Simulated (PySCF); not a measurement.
# One shape, several levels: GaH3Cl− ([GaClH3]-)

Wanted: a comparison of 6 runs (M06-2X/STO-6G, PBE/STO-6G, SVWN5/STO-6G, CCSDT/STO-6G, QCISD(T)/STO-6G, FCI/STO-6G) of GaH3Cl− ([GaClH3]-). The job is set up through a Python script.

The results are computed with PySCF 2.14.0.

12 further runs of the same task are left out: 6 that didn't finish, 6 set aside as unsound or not needed.

## (1) The structure to begin with

GaH3Cl− has 5 atoms, charge -1, and is taken as a singlet. As SMILES, `[H][Ga-]([H])([H])[Cl]`. The shape comes from GFN2-xTB, which is rough for such elements, and wasn't checked as a minimum.

Bond lengths: Ga1–Cl2 2.091 Å, Ga1–H3 1.572 Å, Ga1–H4 1.573 Å, Ga1–H5 1.572 Å. Angles: Cl2–Ga1–H3 109.8°, Cl2–Ga1–H4 109.1°, Cl2–Ga1–H5 109.3°, H3–Ga1–H4 109.5°, H3–Ga1–H5 109.7°, H4–Ga1–H5 109.4°.

## (2) A single-point energy at M06-2X/STO-6G (run 1)

Input file input.py:

```python
from pyscf import gto, dft

system = gto.M(
    atom='''
Ga       0.002750      -0.000930      -0.104610
Cl       0.007540      -0.017830       1.986020
H        1.480820       0.011930      -0.640690
H       -0.748550       1.287050      -0.607140
H       -0.742550      -1.280220      -0.633580
''',
    charge=-1,
    verbose=4,
    max_memory=1860,
    basis='sto-6g',
)

mf = dft.RKS(system)
mf.xc = 'm06-2x'
mf.grids.level = 5
mf.conv_tol = 1e-10
mf.kernel()
if not mf.converged:
    mf = mf.newton().run(mf.mo_coeff, mf.mo_occ)

e_final = mf.e_tot
print('E = %.10f Eh' % e_final)
```

Launch:

```sh
$ OMP_NUM_THREADS=1 python input.py
```

Standard output:

```text
PySCF version 2.14.0

[... 74 lines left out ...]
converged SCF energy = -2374.33886703322
E = -2374.3388670332 Eh
```

Run time: 7.8 s. Hardware: 1 thread of Arm Neoverse V1, shared host; peak memory 0.24 GiB.

## (3) A single-point energy at PBE/STO-6G (run 2)

Input file job.py:

```python
from pyscf import gto, dft

mol = gto.M(
    atom='''
Ga       0.002750      -0.000930      -0.104610
Cl       0.007540      -0.017830       1.986020
H        1.480820       0.011930      -0.640690
H       -0.748550       1.287050      -0.607140
H       -0.742550      -1.280220      -0.633580
''',
    basis='sto-6g',
    max_memory=1860,
    charge=-1,
    verbose=4,
)

ks = dft.RKS(mol, xc='pbe')
ks.conv_tol = 1e-10
ks.grids.level = 5
ks.kernel()
if not ks.converged:
    ks = ks.newton().run(ks.mo_coeff, ks.mo_occ)

etot = ks.e_tot
print('Final energy', etot)
```

Launch:

```sh
$ OMP_NUM_THREADS=1 python job.py
```

Standard output:

```text
PySCF version 2.14.0

[... 57 lines left out ...]
WARN: HOMO 0.70497832132226 == LUMO 0.705060462071782
[... 22 lines left out ...]
converged SCF energy = -2373.93822300852
Final energy -2373.9382230085166
```

It took 6 s on 1 thread of Arm Neoverse V1, shared host; peak memory 0.24 GiB.

Run 3 isn't shown in full; the table further down has it.

## (4) The energy at CCSDT/STO-6G (run 4)

Input file input.py:

```python
# [GaClH3]-
from pyscf import gto, scf, cc

molecule = gto.Mole()
molecule.atom = [
    ('Ga', (0.002750, -0.000930, -0.104610)),
    ('Cl', (0.007540, -0.017830, 1.986020)),
    ('H', (1.480820, 0.011930, -0.640690)),
    ('H', (-0.748550, 1.287050, -0.607140)),
    ('H', (-0.742550, -1.280220, -0.633580)),
]
molecule.verbose = 3
molecule.max_memory = 1860
molecule.charge = -1
molecule.basis = 'sto-6g'
molecule.build()

mf = scf.RHF(molecule)
mf.conv_tol = 1e-10
mf.kernel()
if not mf.converged:
    mf = mf.newton().run(mf.mo_coeff, mf.mo_occ)

mycc = cc.CCSDT(mf, frozen=14)
mycc.kernel()
etot = mycc.e_tot
print(f'total energy: {etot:.8f} hartree')
```

Launch:

```sh
$ OMP_NUM_THREADS=1 python input.py
```

Standard output:

```text
converged SCF energy = -2372.38390515172
_make_eris_incore_RCCSDT

WARN: A large `blksize` is being used, which may cause large memory consumption
      for storing contraction intermediates. If memory is sufficient, consider using
      `pyscf.cc.rccsdt_highm.RCCSDT` instead.

RCCSDT converged
E(RCCSDT) = -2372.466157955585   E_corr = -0.08225280386434081
E_corr(same-spin) = -0.0110028710462363
E_corr(oppo-spin) = -0.0712499328181045
total energy: -2372.46615796 hartree
```

Run time: 3.6 s. Hardware: 1 thread of Arm Neoverse V1, shared host; peak memory 0.11 GiB.

Run 5 isn't shown in full; the table further down has it.

## (5) The energy at FCI/STO-6G (run 6)

Input file calc.py:

```python
from pyscf import gto, scf, mcscf

mol = gto.M(
    atom='''
Ga   0.002750  -0.000930  -0.104610
Cl   0.007540  -0.017830   1.986020
H    1.480820   0.011930  -0.640690
H   -0.748550   1.287050  -0.607140
H   -0.742550  -1.280220  -0.633580
''',
    verbose=4,
    basis='sto-6g',
    charge=-1,
    max_memory=1860,
)

calc0 = scf.RHF(mol)
calc0.conv_tol = 1e-10
calc0.kernel()
if not calc0.converged:
    calc0 = calc0.newton().run(calc0.mo_coeff, calc0.mo_occ)

cas = mcscf.CASCI(calc0, calc0.mo_coeff.shape[-1] - 14, (mol.nelec[0] - 14, mol.nelec[1] - 14))  # full CI above the frozen core
cas.fix_spin_(ss=0.0)
cas.kernel()
energy = cas.e_tot
print('E = %.10f Eh' % energy)
```

Launch:

```sh
$ OMP_NUM_THREADS=1 python calc.py
```

Standard output:

```text
PySCF version 2.14.0

[... 59 lines left out ...]
converged SCF energy = -2372.38390515172
[... 1 line left out ...]
******** <class 'pyscf.mcscf.casci.CASCI'> ********
CAS (12e+12e, 16o), ncore = 14, nvir = 0
natorb = False
canonicalization = True
sorting_mo_energy = False
******** <class 'pyscf.fci.addons.SpinPenaltyFCISolver'> ********
max. cycles = 200
conv_tol = 1e-08
davidson only = True
linear dependence = 1e-12
level shift = 0.001
max iter space = 12
nroots = 1
pspace_size = 400
spin = None
Density matrix diagonal elements [1.9988288  1.98503527 1.98706408 1.98721174 1.98394839 1.97964081
 1.97944592 1.99952601 1.99953672 1.98275142 1.98259512 1.94363591
 0.06581613 0.04339019 0.04299708 0.0385764 ]
CASCI converged
CASCI E = -2372.46765324284  E(CI) = -131.887027869677  S^2 = 0.0000000
E = -2372.4676532428 Eh
```

It took 3.9 min on 1 thread of Arm Neoverse V1, shared host; peak memory 0.84 GiB.

## (6) The series

| run | level | integration grid | frozen core orbitals | energy (Eh) | HOMO energy (eV) | LUMO energy (eV) | HOMO–LUMO gap (eV) | wall time |
| --- | --- | --- | --- | --- | --- | --- | --- | --- |
| 1 | M06-2X/STO-6G | 5 | – | -2374.338867 | 3.08 | 13.80 | 10.72 | 7.8 s |
| 2 | PBE/STO-6G | 5 | – | -2373.938223 | 8.22 | 11.30 | 3.07 | 6 s |
| 3 | SVWN5/STO-6G | 5 | – | -2369.633098 | 8.26 | 11.17 | 2.92 | 4.5 s |
| 4 | CCSDT/STO-6G | – | 14 | -2372.466158 | -0.23 | 17.91 | 18.14 | 3.6 s |
| 5 | QCISD(T)/STO-6G | – | 14 | -2372.468482 | -0.23 | 17.91 | 18.14 | 1.8 s |
| 6 | FCI/STO-6G | – | 14 | -2372.467653 | -0.23 | 17.91 | 18.14 | 3.9 min |

## (7) What came out

| quantity | value |
| --- | --- |
| run 6: total energy | -2372.46765 Eh |
| run 6: HOMO energy (Hartree–Fock orbitals) | -0.23 eV |
| run 6: LUMO energy (Hartree–Fock orbitals) | 17.91 eV |
| run 6: HOMO–LUMO gap (to an unbound level, set by the basis) | 18.14 eV |
| run 6: correlation energy (14 core orbitals frozen) | -83.7 mEh |

Against full CI in this basis: CCSDT +1.5 mEh; QCISD(T) -0.8 mEh. Over runs 1, 2, 3 the HOMO–LUMO gap runs from 2.92 eV (SVWN5/STO-6G) to 10.72 eV (M06-2X/STO-6G). The empty levels of an anion lie above zero and hang on the basis. Totals of different functionals can't be ranked against each other. In runs 1, 2, 3 the HOMO lies above zero, so the outermost electron may be held by the basis alone. In runs 1, 2, 3, 4, 5, 6 the basis is minimal, so the values are rough. All runs together took 4.3 min, the longest 3.9 min.
